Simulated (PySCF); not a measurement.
**AlH3Br− (SMILES [H][Al-]([H])([H])[Br]) at 4 levels**

Aim: a comparison of 4 runs (B2PLYP/STO-6G, M06-2X/STO-6G, UPBE0/STO-6G, wB97X-V/STO-6G) of AlH3Br−. The job is set up through a Python script.

The calculation is run with PySCF 2.14.0.

3 further runs of the same task are left out: 3 for a known fault of the program.

### 1 Starting point

AlH3Br−: 5 atoms, total charge -1, spin state singlet. SMILES: `[H][Al-]([H])([H])[Br]`. The Al1–H4 distance was set to 1.924 Å, away from the relaxed value.

Bond lengths: Al1–Br2 2.303 Å, Al1–H3 1.604 Å, Al1–H5 1.605 Å. Angles: Br2–Al1–H3 107.0°, Br2–Al1–H5 106.9°, H3–Al1–H5 111.9°.

### 2 The energy at B2PLYP/STO-6G (run 1)

File mol.xyz:

```xyz
5
AlBrH3
Al     0.154701    -0.264395    -0.092085
Br     0.165961    -0.285565     2.211215
H      1.686681    -0.255065    -0.568875
H     -0.775330     1.332460    -0.627330
H     -0.612009    -1.591975    -0.566105
```

File calc.py:

```python
from pyscf import gto, dft, mp

mol = gto.Mole()
mol.atom = 'mol.xyz'
mol.basis = 'sto-6g'
mol.spin = 0
mol.verbose = 3
mol.max_memory = 1860
mol.charge = -1
mol.build()

mf = dft.RKS(mol, xc='0.53*HF + 0.47*B88, 0.73*LYP')
mf.grids.level = 5
mf.conv_tol = 1e-10
mf.kernel()
if not mf.converged:
    mf = mf.newton().run(mf.mo_coeff, mf.mo_occ)

pt = mp.MP2(mf, frozen=14).run()
etot = mf.e_tot + 0.27 * pt.e_corr
print('PT2 part  %.8f' % (0.27 * pt.e_corr))
print(f'total energy: {etot:.8f} hartree')
```

Started as:

```
$ OMP_NUM_THREADS=1 python calc.py
```

The program printed:

```text
converged SCF energy = -2803.74834133207
E(RMP2) = -2803.8035702053  E_corr = -0.0552288732244564
E(SCS-RMP2) = -2803.81281275003  E_corr = -0.0644714179592641
PT2 part  -0.01491180
total energy: -2803.76325313 hartree
```

Wall time 9 s (1 thread of AMD EPYC 7B13 (Zen 3), shared host); peak memory 0.24 GiB.

### 3 The energy at M06-2X/STO-6G (run 2)

File geometry.xyz:

```xyz
5

Al     0.154701    -0.264395    -0.092085
Br     0.165961    -0.285565     2.211215
H      1.686681    -0.255065    -0.568875
H     -0.775330     1.332460    -0.627330
H     -0.612009    -1.591975    -0.566105
```

File run.py:

```python
from pyscf import gto, dft

mol = gto.M(
    atom='geometry.xyz',
    verbose=4,
    max_memory=1860,
    basis='sto-6g',
    charge=-1,
    spin=0,
)

myscf = dft.RKS(mol)
myscf.xc = 'm06-2x'
myscf.grids.level = 5
myscf.conv_tol = 1e-10
myscf.kernel()
if not myscf.converged:
    myscf = myscf.newton().run(myscf.mo_coeff, myscf.mo_occ)

etot = myscf.e_tot
print('E(%s) = %.9f' % ('M06-2X', etot))
```

Started as:

```
$ OMP_NUM_THREADS=1 python run.py
```

The program printed:

```text
PySCF version 2.14.0

[... 70 lines left out ...]
converged SCF energy = -2804.21559698459
E(M06-2X) = -2804.215596985
```

Wall time 9.9 s (1 thread of AMD EPYC 7B13 (Zen 3), shared host); peak memory 0.25 GiB.

### 4 A single-point energy at UPBE0/STO-6G (run 3)

File job.py:

```python
from pyscf import gto, dft

mol = gto.M(
    atom='''
Al     0.154701    -0.264395    -0.092085
Br     0.165961    -0.285565     2.211215
H      1.686681    -0.255065    -0.568875
H     -0.775330     1.332460    -0.627330
H     -0.612009    -1.591975    -0.566105
''',
    basis='sto-6g',
    max_memory=1860,
    charge=-1,
    verbose=3,
)

mf = dft.UKS(mol)
mf.xc = 'pbe0'
mf.grids.level = 5
mf.conv_tol = 1e-10
mf.kernel()
if not mf.converged:
    mf = mf.newton().run(mf.mo_coeff, mf.mo_occ)
for _ in range(3):
    mo, _, stable, _ = mf.stability(return_status=True)
    if stable:
        break
    mf.kernel(mf.make_rdm1(mo, mf.mo_occ))

energy = mf.e_tot
print('E = %.10f Eh' % energy)
```

Started as:

```
$ OMP_NUM_THREADS=1 python job.py
```

The program printed:

```text
converged SCF energy = -2803.91852870351  <S^2> = 3.6521897e-12  2S+1 = 1
<class 'pyscf.dft.uks.UKS'> wavefunction is stable in the internal stability analysis
E = -2803.9185287035 Eh
```

It took 60 s on 1 thread of AMD EPYC 7B13 (Zen 3), shared host; peak memory 0.38 GiB.

### 5 A single-point energy at wB97X-V/STO-6G (run 4)

File input.py:

```python
from pyscf import gto, dft

mol = gto.M(
    atom='''
Al     0.292343    -0.499634    -0.174015
Br     0.313621    -0.539640     4.178591
H      3.187365    -0.482003    -1.075018
H     -1.465161     2.517984    -1.185482
H     -1.156529    -3.008397    -1.069783
''',
    max_memory=1860,
    basis='sto-6g',
    charge=-1,
    verbose=4,
    unit='bohr',
)

mf = dft.RKS(mol, xc='wb97x-v')
mf.nlcgrids.level = 1
mf.grids.level = 5
mf.conv_tol = 1e-10
mf.kernel()
if not mf.converged:
    mf = mf.newton().run(mf.mo_coeff, mf.mo_occ)

energy = mf.e_tot
print('Final energy', energy)
```

Started as:

```
$ OMP_NUM_THREADS=1 python input.py
```

The program printed:

```text
PySCF version 2.14.0

[... 80 lines left out ...]
converged SCF energy = -2804.05978357028
Final energy -2804.05978357028
```

Wall time 37 s (1 thread of AMD EPYC 7B13 (Zen 3), shared host); peak memory 0.24 GiB.

### 6 All runs side by side

```
run           level  frozen core orbitals  follow instability   energy (Eh)  HOMO energy (eV)  LUMO energy (eV)  HOMO–LUMO gap (eV)  wall time
  1   B2PLYP/STO-6G                    14                   –  -2803.763253              0.87             14.69               13.82        9 s
  2   M06-2X/STO-6G                     –                   –  -2804.215597              0.86             14.02               13.16      9.9 s
  3    UPBE0/STO-6G                     –                 yes  -2803.918529              2.09             13.18               11.09       60 s
  4  wB97X-V/STO-6G                     –                   –  -2804.059784             -0.35             15.61               15.96       37 s
```

### 7 Summary of results

| quantity | value |
| --- | --- |
| run 4: total energy | -2804.05978 Eh |
| run 4: HOMO energy | -0.35 eV |
| run 4: LUMO energy | 15.61 eV |
| run 4: HOMO–LUMO gap (to an unbound level, set by the basis) | 15.96 eV |

**Reading.** The HOMO–LUMO gap runs from 11.09 eV (UPBE0/STO-6G) to 15.96 eV (wB97X-V/STO-6G). The empty levels of an anion lie above zero and hang on the basis. Totals of different functionals can't be ranked against each other. In runs 1, 2, 3 the HOMO lies above zero, so the outermost electron may be held by the basis alone. In runs 1, 2, 3, 4 the basis is minimal, so the values are rough. All runs together took 1.9 min, the longest 60 s.
